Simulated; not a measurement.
# AlSn3: the cost of one run

Program: an electronic-structure code. Level of theory: DFT PBE, scalar-relativistic, plane waves, PAW, unless a step names another level. These are calculated values, not measurements.

2 further runs of the same task are left out: 1 that didn't finish, 1 set aside as unsound or not needed. Runs told in other sessions of the task aren't counted.

## (1) Starting point

Symmetry: P4/mmm, No. 123, tetragonal system. Conventional cell: a = 3.319 Å, b = 3.319 Å, c = 27.425 Å, α = 90.00°, β = 90.00°, γ = 90.00°. Around Al (site symmetry 4/mmm) lie 8 Al at 2.83 Å. Al (site symmetry 4mm) has 9 Al at 2.83 to 3.32 Å and 4 Sn at 3.12 Å in its first shell of neighbours. Sn (site symmetry 4mm) has 12 Sn at 3.32 to 3.43 Å in its first shell of neighbours. Around Sn (site symmetry 4mm) lie 12 Sn at 3.32 to 3.45 Å. Sn (site symmetry 4mm) has 4 Al at 3.12 Å and 8 Sn at 3.32 to 3.47 Å in its first shell of neighbours. Around Sn (site symmetry 4mm) lie 12 Sn at 3.32 to 3.47 Å. Sn (site symmetry 4/mmm) has 12 Sn at 3.32 to 3.45 Å in its first shell of neighbours.

Structure file:

```cif
data_structure
_symmetry_space_group_name_H-M 'P 1'
_symmetry_Int_Tables_number 1
_cell_length_a 3.3194
_cell_length_b 3.3194
_cell_length_c 27.4248
_cell_angle_alpha 90.000
_cell_angle_beta 90.000
_cell_angle_gamma 90.000
_cell_volume 302.18
loop_
_atom_site_label
_atom_site_type_symbol
_atom_site_fract_x
_atom_site_fract_y
_atom_site_fract_z
_atom_site_occupancy
Al1 Al 0.00000 0.00000 0.00000 1
Al2 Al 0.50000 0.50000 0.94215 1
Al3 Al 0.50000 0.50000 0.05785 1
Sn1 Sn 0.00000 0.00000 0.31690 1
Sn2 Sn 0.50000 0.50000 0.40796 1
Sn3 Sn 0.00000 0.00000 0.68310 1
Sn4 Sn 0.50000 0.50000 0.59204 1
Sn5 Sn 0.00000 0.00000 0.13258 1
Sn6 Sn 0.00000 0.00000 0.86742 1
Sn7 Sn 0.50000 0.50000 0.77434 1
Sn8 Sn 0.50000 0.50000 0.22566 1
Sn9 Sn 0.00000 0.00000 0.50000 1
```

It came out lowest among 22 distinct ends of the trial cells. At a tolerance of 0.05 Å it has space group P4/mmm (No. 123).

## (2) Kick test: the unmoved cell on a coarse mesh

input.yaml

```yaml
crystal:
  lattice:
    - [3.3193933038, 0.0, 0.0]
    - [0.0, 3.3193933038, 0.0]
    - [0.0, 0.0, 27.4247887224]
  atoms:
    - { symbol: Al, position: [0.0, 0.0, 0.0] }
    - { symbol: Al, position: [0.5, 0.5, 0.9421505078] }
    - { symbol: Al, position: [0.5, 0.5, 0.0578494922] }
    - { symbol: Sn, position: [0.0, 0.0, 0.3168965203] }
    - { symbol: Sn, position: [0.5, 0.5, 0.4079640627] }
    - { symbol: Sn, position: [0.0, 0.0, 0.6831034797] }
    - { symbol: Sn, position: [0.5, 0.5, 0.5920359373] }
    - { symbol: Sn, position: [1.0, 0.0, 0.1325757912] }
    - { symbol: Sn, position: [1.0, 0.0, 0.8674242088] }
    - { symbol: Sn, position: [0.5, 0.5, 0.7743419435] }
    - { symbol: Sn, position: [0.5, 0.5, 0.2256580565] }
    - { symbol: Sn, position: [1.0, 0.0, 0.5] }
basis:
  ecutwfc: 420
kpoints:
  mp_grid: { grid: [6, 6, 1] }
hamiltonian:
  xc: pbe
scf:
  occupations: { method: gaussian, width: 0.2 }
  lower_state_search: "off"
output:
  forces: true
  stress: true
  eigenvalues: true
```

The run is started by

```console
$ dft run input.yaml --threads 1 --pin off --max-ram 2560MiB --backend cpu --events-out ev --progress --plain --runs-dir out
```

What time and memory should one allow on 1 thread of AMD EPYC (Zen 3), shared host?

About 27 s, with a peak of 0.63 GiB.
